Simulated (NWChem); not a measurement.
# C₃H₅Br; SMILES C/C=C\Br

Program: NWChem. Pople sets run with spherical d functions. Coordinates come from a B3LYP/6-31G* (spherical d) optimisation. Level: PBE0/6-31G* with SMD (1 M gas to 1 M solution), gas-phase geometry.

```tsv
solvent	dielectric constant	solvation free energy (kcal/mol)	cavity-dispersion-structure term (kcal/mol)	dipole in solution (D)
water	78.4	-0.6	2.2	2.60
2-propanol	19.3	-4.2	-1.5	2.56
tetrahydrofuran	7.43	-4.2	-1.7	2.50
dimethyl sulfoxide	46.8	-3.1	-0.3	2.59
n-hexane	1.88	-4.0	-2.8	2.21
dichloromethane	8.93	___	-2.5	2.52
```

Q: Fill in the missing entries.

A: 
- dichloromethane, solvation free energy (kcal/mol): -5.0
